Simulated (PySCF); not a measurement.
**GaH4: NMR shifts at several levels of theory**

Aim: compute the NMR shifts of GaH4 (`[GaH4-]`) at several levels, and see how far they spread and what each costs.

Computed with PySCF 2.14.0, with density-fitted response routines of our own, on a single molecule in the gas phase. Atoms count from 0, in the outputs and in this text.

**1. The starting structure**

5 atoms, charge -1, multiplicity 1; geometry from: GFN2-xTB.

Bonds of the start (Å): Ga0–H1 1.17, Ga0–H2 1.17, Ga0–H3 1.17, Ga0–H4 1.17.

**2. Optimising the geometry at PBE0-D3(BJ)/def2-SVP**

What the job is given:

```
{"job": {"xc": "PBE0", "basis": "def2-SVP", "d3": "d3bj", "grid": 1, "kind": "geom"}, "charge": -1, "multiplicity": 1}
Ga     0.003460     0.001160    -0.006890
H     -0.055540    -0.061610    -1.176650
H     -0.283340     0.823310     0.779000
H      0.868840     0.223790     0.752980
H     -0.516160    -0.980940    -0.382810
```

Log:

```text
step   0  E = -1926.32217788  max force = 0.284904
step   1  E = -1926.50041927  max force = 0.175627
step   2  E = -1926.64285121  max force = 0.090571
step   3  E = -1926.72445715  max force = 0.036906
step   4  E = -1926.74778500  max force = 0.010188
step   5  E = -1926.74964320  max force = 0.003261
step   6  E = -1926.74977959  max force = 0.001275
step   7  E = -1926.74981780  max force = 0.000317
step   8  E = -1926.74982732  max force = 0.000109
optimisation converged
```

Wall time 7.3 s (1 thread, shared host).

The steps of the relaxation:

| step | energy from step 0 (eV) | largest force component (eV/Å) |
| --- | --- | --- |
| 0 | 0.0000 | 14.6504 |
| 1 | -4.8502 | 9.0311 |
| 2 | -8.7260 | 4.6573 |
| 3 | -10.9466 | 1.8978 |
| 4 | -11.5814 | 0.5239 |
| 5 | -11.6319 | 0.1677 |
| 6 | -11.6356 | 0.0656 |
| 7 | -11.6367 | 0.0163 |
| 8 | -11.6369 | 0.0056 |

Close pairs (by a distance rule), those that changed most:

| bond | before (Å) | after (Å) | change (Å) |
| --- | --- | --- | --- |
| Ga0–H1 | 1.173 | 1.626 | +0.453 |
| Ga0–H2 | 1.173 | 1.626 | +0.453 |
| Ga0–H4 | 1.173 | 1.626 | +0.453 |
| Ga0–H3 | 1.173 | 1.626 | +0.453 |

The final coordinates are the input of the step that follows.

| at the end point | value |
| --- | --- |
| point group (found at 0.08 Å tolerance) | Td |
| rotational constants (GHz, main isotopes) | 71.187, 71.176, 71.027 |

**3. Shielding tensors: KT3/pcSseg-2**

What the job is given:

```
{"job": {"kind": "nmr", "xc": "KT3", "basis": "pcSseg-2", "pop": false}, "charge": -1, "multiplicity": 1}
Ga     0.003394     0.001162    -0.006940
H      0.193313     0.436585    -1.561978
H     -0.894589     1.117956     0.761278
H      1.460884    -0.110060     0.705063
H     -0.745743    -1.439934     0.068207
```

Level: GIAO KT3/pcSseg-2 NMR shielding, non-relativistic, gas phase.

Log:

```text
coarse grid: 17304 points
cycle   1  E = -1934.9106929188  dE = -8.036e-01  |g| = 5.774e-01  |ddm| = 1.419e+00
cycle   2  E = -1934.9186896120  dE = -7.997e-03  |g| = 6.221e-01  |ddm| = 6.791e-01
cycle   3  E = -1934.9467105133  dE = -2.802e-02  |g| = 1.472e-01  |ddm| = 2.422e-01
cycle   4  E = -1934.9482876478  dE = -1.577e-03  |g| = 3.889e-02  |ddm| = 1.099e-01
cycle   5  E = -1934.9487201774  dE = -4.325e-04  |g| = 4.536e-03  |ddm| = 4.555e-02
cycle   6  E = -1934.9487258847  dE = -5.707e-06  |g| = 1.759e-04  |ddm| = 4.755e-03
final grid: 34784 points
cycle   7  E = -1934.9487386104  dE = -1.498e-08  |g| = 2.013e-04  |ddm| = 7.406e-04
cycle   8  E = -1934.9487386087  dE =  1.661e-09  |g| = 2.949e-04  |ddm| = 1.848e-04
cycle   9  E = -1934.9487386137  dE = -4.953e-09  |g| = 2.824e-05  |ddm| = 7.175e-05
cycle  10  E = -1934.9487386139  dE = -2.201e-10  |g| = 3.421e-06  |ddm| = 3.137e-05
converged SCF energy = -1934.9487386139

GIAO shielding tensors (ppm)
atom      isotropic    diamagn.    paramagn.     s11        s22        s33       span
  0 Ga    1718.759    2640.885    -922.126   1718.410   1718.488   1719.378      0.968
  1 H       28.695      29.119      -0.424     24.044     24.050     37.990     13.947
  2 H       28.695      29.118      -0.423     24.044     24.050     37.991     13.947
  3 H       28.695      29.119      -0.424     24.044     24.050     37.992     13.948
  4 H       28.695      29.119      -0.424     24.044     24.050     37.991     13.948
```

It took 4.7 s on 1 thread, shared host.

Shifts follow as δ = σ(reference) − σ, with reference shieldings (ppm) from runs at the same level and on the same kind of geometry: 1H TMS 31.35, 71Ga GaH4- 1719. The references are single molecules in the gas phase. Shifts against hydride references such as AlH4− lie on their own scale. This molecule is itself the reference for 71Ga, where its shift is zero by definition. Atoms listed in one row are averaged.

| atoms | environment | σ (ppm) | δ (ppm) |
| --- | --- | --- | --- |
| H1, H2, H3, H4 | hydrogen on a Ga | 28.69 | 2.66 |
| Ga0 | Ga bonded to 4 H | 1719 | 0 |

**4. Shielding tensors: B3LYP/pcSseg-2**

What the job is given:

```
{"job": {"kind": "nmr", "xc": "B3LYP", "basis": "pcSseg-2", "pop": false}, "charge": -1, "multiplicity": 1}
Ga     0.003394     0.001162    -0.006940
H      0.193313     0.436585    -1.561978
H     -0.894589     1.117956     0.761278
H      1.460884    -0.110060     0.705063
H     -0.745743    -1.439934     0.068207
```

Level: GIAO B3LYP/pcSseg-2 NMR shielding, non-relativistic, gas phase.

Log:

```text
coarse grid: 17304 points
cycle   1  E = -1927.2999938865  dE = -8.333e-01  |g| = 1.116e+00  |ddm| = 1.420e+00
cycle   2  E = -1927.2546566658  dE =  4.534e-02  |g| = 1.455e+00  |ddm| = 6.637e-01
cycle   3  E = -1927.3704028342  dE = -1.157e-01  |g| = 1.298e-01  |ddm| = 3.320e-01
cycle   4  E = -1927.3723052832  dE = -1.902e-03  |g| = 2.948e-02  |ddm| = 1.034e-01
cycle   5  E = -1927.3725175991  dE = -2.123e-04  |g| = 2.543e-03  |ddm| = 3.137e-02
cycle   6  E = -1927.3725189093  dE = -1.310e-06  |g| = 1.354e-04  |ddm| = 1.863e-03
final grid: 34784 points
cycle   7  E = -1927.3725285864  dE = -1.213e-08  |g| = 1.130e-04  |ddm| = 4.218e-04
cycle   8  E = -1927.3725285856  dE =  8.145e-10  |g| = 2.033e-04  |ddm| = 2.113e-04
cycle   9  E = -1927.3725285895  dE = -3.890e-09  |g| = 1.768e-05  |ddm| = 7.056e-05
cycle  10  E = -1927.3725285896  dE = -1.310e-10  |g| = 2.206e-06  |ddm| = 2.734e-05
converged SCF energy = -1927.3725285896

GIAO shielding tensors (ppm)
atom      isotropic    diamagn.    paramagn.     s11        s22        s33       span
  0 Ga    1694.202    2635.301    -941.099   1693.840   1693.920   1694.846      1.006
  1 H       28.561      28.677      -0.116     23.832     23.838     38.013     14.181
  2 H       28.561      28.676      -0.115     23.832     23.838     38.013     14.182
  3 H       28.561      28.677      -0.116     23.832     23.838     38.014     14.183
  4 H       28.561      28.676      -0.115     23.832     23.838     38.014     14.183
```

Run time: 3 s. Hardware: 1 thread, shared host.

This run: δ Ga0 0, H1 2.83 ppm (means over like atoms).

**5. Shielding tensors: mPW1PW91/pcSseg-2**

What the job is given:

```
{"job": {"kind": "nmr", "xc": "mPW1PW91", "basis": "pcSseg-2", "pop": false}, "charge": -1, "multiplicity": 1}
Ga     0.003394     0.001162    -0.006940
H      0.193313     0.436585    -1.561978
H     -0.894589     1.117956     0.761278
H      1.460884    -0.110060     0.705063
H     -0.745743    -1.439934     0.068207
```

With the program's defaults for keys left out, this is: GIAO mPW1PW91/pcSseg-2 NMR shielding, non-relativistic, gas phase.

Log:

```text
coarse grid: 17304 points
cycle   1  E = -1927.4050748628  dE = -8.577e-01  |g| = 1.015e+00  |ddm| = 1.400e+00
cycle   2  E = -1927.3800685812  dE =  2.501e-02  |g| = 1.248e+00  |ddm| = 5.932e-01
cycle   3  E = -1927.4637556929  dE = -8.369e-02  |g| = 1.247e-01  |ddm| = 2.855e-01
cycle   4  E = -1927.4653621762  dE = -1.606e-03  |g| = 2.562e-02  |ddm| = 7.737e-02
cycle   5  E = -1927.4654930368  dE = -1.309e-04  |g| = 1.650e-03  |ddm| = 2.307e-02
cycle   6  E = -1927.4654936236  dE = -5.868e-07  |g| = 9.732e-05  |ddm| = 1.255e-03
final grid: 34784 points
cycle   7  E = -1927.4654982600  dE = -9.749e-09  |g| = 3.682e-05  |ddm| = 3.935e-04
cycle   8  E = -1927.4654982604  dE = -3.370e-10  |g| = 3.589e-05  |ddm| = 9.856e-05
cycle   9  E = -1927.4654982606  dE = -2.610e-10  |g| = 1.820e-05  |ddm| = 2.641e-05
converged SCF energy = -1927.4654982606

GIAO shielding tensors (ppm)
atom      isotropic    diamagn.    paramagn.     s11        s22        s33       span
  0 Ga    1710.668    2636.388    -925.720   1710.314   1710.393   1711.297      0.984
  1 H       28.472      28.723      -0.251     23.717     23.723     37.974     14.257
  2 H       28.472      28.722      -0.250     23.717     23.723     37.975     14.258
  3 H       28.472      28.723      -0.251     23.717     23.723     37.976     14.259
  4 H       28.472      28.723      -0.251     23.717     23.723     37.976     14.258
```

It took 3.1 s on 1 thread, shared host.

In short: δ Ga0 0, H1 2.82 ppm (means over like atoms).

**6. Shielding tensors: WP04/pcSseg-2**

What the job is given:

```
{"job": {"kind": "nmr", "xc": "WP04", "basis": "pcSseg-2", "pop": false}, "charge": -1, "multiplicity": 1}
Ga     0.003394     0.001162    -0.006940
H      0.193313     0.436585    -1.561978
H     -0.894589     1.117956     0.761278
H      1.460884    -0.110060     0.705063
H     -0.745743    -1.439934     0.068207
```

With the program's defaults for keys left out, this is: GIAO WP04/pcSseg-2 NMR shielding, non-relativistic, gas phase.

Log:

```text
coarse grid: 17304 points
cycle   1  E = -1938.2393176050  dE = -8.857e-01  |g| = 3.736e-01  |ddm| = 1.408e+00
cycle   2  E = -1938.2618955168  dE = -2.258e-02  |g| = 1.371e-01  |ddm| = 5.868e-01
cycle   3  E = -1938.2662793131  dE = -4.384e-03  |g| = 3.584e-02  |ddm| = 1.692e-01
cycle   4  E = -1938.2664689691  dE = -1.897e-04  |g| = 7.434e-03  |ddm| = 3.124e-02
cycle   5  E = -1938.2664732098  dE = -4.241e-06  |g| = 3.457e-03  |ddm| = 6.190e-03
cycle   6  E = -1938.2664749652  dE = -1.755e-06  |g| = 2.710e-04  |ddm| = 2.014e-03
final grid: 34784 points
cycle   7  E = -1938.2664885765  dE = -1.413e-08  |g| = 3.415e-04  |ddm| = 5.722e-04
cycle   8  E = -1938.2664885680  dE =  8.441e-09  |g| = 5.198e-04  |ddm| = 1.925e-04
cycle   9  E = -1938.2664885832  dE = -1.518e-08  |g| = 2.050e-05  |ddm| = 1.158e-04
cycle  10  E = -1938.2664885833  dE = -1.055e-10  |g| = 3.270e-06  |ddm| = 2.242e-05
converged SCF energy = -1938.2664885833

GIAO shielding tensors (ppm)
atom      isotropic    diamagn.    paramagn.     s11        s22        s33       span
  0 Ga    1666.417    2641.062    -974.645   1666.075   1666.147   1667.030      0.955
  1 H       29.326      29.626      -0.300     24.762     24.768     38.447     13.685
  2 H       29.326      29.626      -0.300     24.762     24.768     38.447     13.685
  3 H       29.326      29.627      -0.300     24.762     24.768     38.449     13.687
  4 H       29.326      29.626      -0.300     24.762     24.768     38.448     13.686
```

It took 3.1 s on 1 thread, shared host.

In short: δ Ga0 0, H1 2.29 ppm (means over like atoms).

**7. Nuclear shieldings: B97-2/pcSseg-2**

What the job is given:

```
{"job": {"kind": "nmr", "xc": "B97-2", "basis": "pcSseg-2", "pop": false}, "charge": -1, "multiplicity": 1}
Ga     0.003394     0.001162    -0.006940
H      0.193313     0.436585    -1.561978
H     -0.894589     1.117956     0.761278
H      1.460884    -0.110060     0.705063
H     -0.745743    -1.439934     0.068207
```

Level: GIAO B97-2/pcSseg-2 NMR shielding, non-relativistic, gas phase.

Log:

```text
coarse grid: 17304 points
cycle   1  E = -1927.7512679196  dE = -8.547e-01  |g| = 8.675e-01  |ddm| = 1.397e+00
cycle   2  E = -1927.7415086737  dE =  9.759e-03  |g| = 1.027e+00  |ddm| = 5.685e-01
cycle   3  E = -1927.7973238739  dE = -5.582e-02  |g| = 1.341e-01  |ddm| = 2.398e-01
cycle   4  E = -1927.7990678448  dE = -1.744e-03  |g| = 2.605e-02  |ddm| = 8.092e-02
cycle   5  E = -1927.7992080465  dE = -1.402e-04  |g| = 1.897e-03  |ddm| = 2.460e-02
cycle   6  E = -1927.7992088542  dE = -8.077e-07  |g| = 1.217e-04  |ddm| = 1.384e-03
final grid: 34784 points
cycle   7  E = -1927.7992130572  dE = -1.445e-08  |g| = 7.140e-05  |ddm| = 4.772e-04
cycle   8  E = -1927.7992130574  dE = -2.424e-10  |g| = 1.160e-04  |ddm| = 1.649e-04
cycle   9  E = -1927.7992130590  dE = -1.508e-09  |g| = 1.498e-05  |ddm| = 4.505e-05
cycle  10  E = -1927.7992130590  dE = -7.276e-11  |g| = 1.447e-06  |ddm| = 1.825e-05
converged SCF energy = -1927.7992130590

GIAO shielding tensors (ppm)
atom      isotropic    diamagn.    paramagn.     s11        s22        s33       span
  0 Ga    1713.095    2636.919    -923.824   1712.746   1712.824   1713.715      0.969
  1 H       28.553      28.801      -0.248     23.842     23.848     37.970     14.128
  2 H       28.553      28.800      -0.247     23.842     23.848     37.970     14.128
  3 H       28.554      28.802      -0.248     23.842     23.848     37.971     14.130
  4 H       28.554      28.801      -0.247     23.842     23.848     37.971     14.129
```

Wall time 3.7 s (1 thread, shared host).

This run: δ Ga0 0, H1 2.81 ppm (means over like atoms).

**8. NMR shieldings: CAM-B3LYP/pcSseg-2**

What the job is given:

```
{"job": {"kind": "nmr", "xc": "CAM-B3LYP", "basis": "pcSseg-2", "pop": false}, "charge": -1, "multiplicity": 1}
Ga     0.003394     0.001162    -0.006940
H      0.193313     0.436585    -1.561978
H     -0.894589     1.117956     0.761278
H      1.460884    -0.110060     0.705063
H     -0.745743    -1.439934     0.068207
```

With the program's defaults for keys left out, this is: GIAO CAM-B3LYP/pcSseg-2 NMR shielding, non-relativistic, gas phase.

Log:

```text
coarse grid: 17304 points
cycle   1  E = -1927.3716570771  dE = -9.073e-01  |g| = 1.035e+00  |ddm| = 1.383e+00
cycle   2  E = -1927.3501890293  dE =  2.147e-02  |g| = 1.224e+00  |ddm| = 5.494e-01
cycle   3  E = -1927.4293890613  dE = -7.920e-02  |g| = 1.103e-01  |ddm| = 2.749e-01
cycle   4  E = -1927.4304046140  dE = -1.016e-03  |g| = 1.506e-02  |ddm| = 5.039e-02
cycle   5  E = -1927.4304374146  dE = -3.280e-05  |g| = 1.946e-03  |ddm| = 1.333e-02
cycle   6  E = -1927.4304382113  dE = -7.967e-07  |g| = 1.040e-04  |ddm| = 2.970e-03
final grid: 34784 points
cycle   7  E = -1927.4304466322  dE = -5.656e-09  |g| = 1.447e-04  |ddm| = 2.414e-04
cycle   8  E = -1927.4304466308  dE =  1.354e-09  |g| = 2.198e-04  |ddm| = 9.626e-05
cycle   9  E = -1927.4304466336  dE = -2.822e-09  |g| = 3.663e-06  |ddm| = 4.654e-05
cycle  10  E = -1927.4304466336  dE =  1.137e-12  |g| = 1.607e-06  |ddm| = 9.156e-06
converged SCF energy = -1927.4304466336

GIAO shielding tensors (ppm)
atom      isotropic    diamagn.    paramagn.     s11        s22        s33       span
  0 Ga    1705.967    2635.234    -929.266   1705.605   1705.684   1706.613      1.008
  1 H       28.550      28.598      -0.048     23.785     23.791     38.073     14.288
  2 H       28.550      28.597      -0.047     23.785     23.791     38.074     14.289
  3 H       28.550      28.599      -0.048     23.785     23.791     38.075     14.290
  4 H       28.550      28.598      -0.048     23.785     23.791     38.075     14.290
```

Run time: 5.8 s. Hardware: 1 thread, shared host.

This run: δ Ga0 0, H1 2.79 ppm (means over like atoms).

**9. Shielding tensors: wB97X-D/pcSseg-2**

What the job is given:

```
{"job": {"kind": "nmr", "xc": "wB97X-D", "basis": "pcSseg-2", "pop": false}, "charge": -1, "multiplicity": 1}
Ga     0.003394     0.001162    -0.006940
H      0.193313     0.436585    -1.561978
H     -0.894589     1.117956     0.761278
H      1.460884    -0.110060     0.705063
H     -0.745743    -1.439934     0.068207
```

Method: GIAO wB97X-D/pcSseg-2 NMR shielding, non-relativistic, gas phase.

Log:

```text
coarse grid: 17304 points
cycle   1  E = -1927.3230036937  dE = -9.318e-01  |g| = 9.734e-01  |ddm| = 1.363e+00
cycle   2  E = -1927.3116863018  dE =  1.132e-02  |g| = 1.097e+00  |ddm| = 4.989e-01
cycle   3  E = -1927.3753688163  dE = -6.368e-02  |g| = 1.093e-01  |ddm| = 2.524e-01
cycle   4  E = -1927.3763346484  dE = -9.658e-04  |g| = 1.154e-02  |ddm| = 6.003e-02
cycle   5  E = -1927.3763648241  dE = -3.018e-05  |g| = 2.984e-03  |ddm| = 2.383e-02
cycle   6  E = -1927.3763664582  dE = -1.634e-06  |g| = 1.578e-04  |ddm| = 5.437e-03
final grid: 34784 points
cycle   7  E = -1927.3765138152  dE = -5.119e-07  |g| = 5.723e-04  |ddm| = 1.382e-03
cycle   8  E = -1927.3765138096  dE =  5.550e-09  |g| = 7.040e-04  |ddm| = 3.207e-04
cycle   9  E = -1927.3765138369  dE = -2.728e-08  |g| = 5.509e-05  |ddm| = 1.574e-04
cycle  10  E = -1927.3765138372  dE = -3.201e-10  |g| = 7.445e-06  |ddm| = 3.284e-05
converged SCF energy = -1927.3765138372

GIAO shielding tensors (ppm)
atom      isotropic    diamagn.    paramagn.     s11        s22        s33       span
  0 Ga    1711.933    2635.177    -923.244   1711.550   1711.671   1712.579      1.029
  1 H       28.523      28.615      -0.091     23.768     23.775     38.027     14.258
  2 H       28.524      28.613      -0.089     23.769     23.775     38.027     14.258
  3 H       28.524      28.614      -0.090     23.769     23.775     38.028     14.259
  4 H       28.524      28.614      -0.090     23.769     23.775     38.028     14.259
```

Wall time 6.1 s (1 thread, shared host).

In short: δ Ga0 0, H1 2.83 ppm (means over like atoms).

**10. Shielding tensors: LDA/pcSseg-1**

What the job is given:

```
{"job": {"kind": "nmr", "xc": "LDA", "basis": "pcSseg-1", "pop": false}, "charge": -1, "multiplicity": 1}
Ga     0.003394     0.001162    -0.006940
H      0.193313     0.436585    -1.561978
H     -0.894589     1.117956     0.761278
H      1.460884    -0.110060     0.705063
H     -0.745743    -1.439934     0.068207
```

With the program's defaults for keys left out, this is: GIAO LDA/pcSseg-1 NMR shielding, non-relativistic, gas phase.

Log:

```text
coarse grid: 17304 points
cycle   1  E = -1923.8970253387  dE = -7.482e-01  |g| = 1.282e+00  |ddm| = 1.907e+00
cycle   2  E = -1923.8097685816  dE =  8.726e-02  |g| = 1.624e+00  |ddm| = 1.005e+00
cycle   3  E = -1924.0093916190  dE = -1.996e-01  |g| = 1.661e-01  |ddm| = 6.875e-01
cycle   4  E = -1924.0140313706  dE = -4.640e-03  |g| = 3.753e-02  |ddm| = 2.451e-01
cycle   5  E = -1924.0144904252  dE = -4.591e-04  |g| = 4.362e-03  |ddm| = 6.748e-02
cycle   6  E = -1924.0144954191  dE = -4.994e-06  |g| = 5.919e-04  |ddm| = 5.580e-03
final grid: 34784 points
cycle   7  E = -1924.0145101669  dE =  3.557e-08  |g| = 9.848e-04  |ddm| = 1.026e-03
cycle   8  E = -1924.0145099919  dE =  1.750e-07  |g| = 1.739e-03  |ddm| = 1.190e-03
cycle   9  E = -1924.0145102508  dE = -2.589e-07  |g| = 2.383e-05  |ddm| = 7.696e-04
cycle  10  E = -1924.0145102510  dE = -2.465e-10  |g| = 3.502e-06  |ddm| = 4.347e-05
converged SCF energy = -1924.0145102510

GIAO shielding tensors (ppm)
atom      isotropic    diamagn.    paramagn.     s11        s22        s33       span
  0 Ga    1653.302    2637.337    -984.035   1652.850   1652.942   1654.113      1.262
  1 H       27.828      28.255      -0.427     23.024     23.030     37.430     14.406
  2 H       27.828      28.255      -0.427     23.024     23.030     37.430     14.406
  3 H       27.828      28.256      -0.428     23.024     23.030     37.431     14.407
  4 H       27.828      28.256      -0.427     23.024     23.030     37.431     14.407
```

Run time: 1.6 s. Hardware: 1 thread, shared host.

This run: δ Ga0 0, H1 3.00 ppm (means over like atoms).

**11. Nuclear shieldings: BLYP/pcSseg-1**

What the job is given:

```
{"job": {"kind": "nmr", "xc": "BLYP", "basis": "pcSseg-1", "pop": false}, "charge": -1, "multiplicity": 1}
Ga     0.003394     0.001162    -0.006940
H      0.193313     0.436585    -1.561978
H     -0.894589     1.117956     0.761278
H      1.460884    -0.110060     0.705063
H     -0.745743    -1.439934     0.068207
```

Level: GIAO BLYP/pcSseg-1 NMR shielding, non-relativistic, gas phase.

Log:

```text
coarse grid: 17304 points
cycle   1  E = -1927.0107604326  dE = -7.301e-01  |g| = 1.242e+00  |ddm| = 1.952e+00
cycle   2  E = -1926.9218275893  dE =  8.893e-02  |g| = 1.600e+00  |ddm| = 1.021e+00
cycle   3  E = -1927.1237883082  dE = -2.020e-01  |g| = 1.441e-01  |ddm| = 7.076e-01
cycle   4  E = -1927.1275258366  dE = -3.738e-03  |g| = 3.077e-02  |ddm| = 2.225e-01
cycle   5  E = -1927.1278446071  dE = -3.188e-04  |g| = 4.636e-03  |ddm| = 5.909e-02
cycle   6  E = -1927.1278501771  dE = -5.570e-06  |g| = 4.671e-04  |ddm| = 6.135e-03
final grid: 34784 points
cycle   7  E = -1927.1278454034  dE =  1.189e-08  |g| = 7.371e-04  |ddm| = 9.318e-04
cycle   8  E = -1927.1278453145  dE =  8.896e-08  |g| = 1.267e-03  |ddm| = 8.730e-04
cycle   9  E = -1927.1278454507  dE = -1.363e-07  |g| = 2.419e-05  |ddm| = 5.575e-04
cycle  10  E = -1927.1278454510  dE = -2.503e-10  |g| = 2.591e-06  |ddm| = 4.091e-05
converged SCF energy = -1927.1278454510

GIAO shielding tensors (ppm)
atom      isotropic    diamagn.    paramagn.     s11        s22        s33       span
  0 Ga    1652.760    2636.332    -983.572   1652.352   1652.436   1653.492      1.140
  1 H       28.531      29.014      -0.483     23.835     23.841     37.916     14.081
  2 H       28.531      29.013      -0.483     23.835     23.841     37.916     14.081
  3 H       28.531      29.014      -0.483     23.835     23.841     37.917     14.082
  4 H       28.531      29.014      -0.483     23.835     23.841     37.917     14.082
```

Wall time 2.1 s (1 thread, shared host).

This run: δ Ga0 0, H1 2.83 ppm (means over like atoms).

(Part 1 of 2 ends here.)
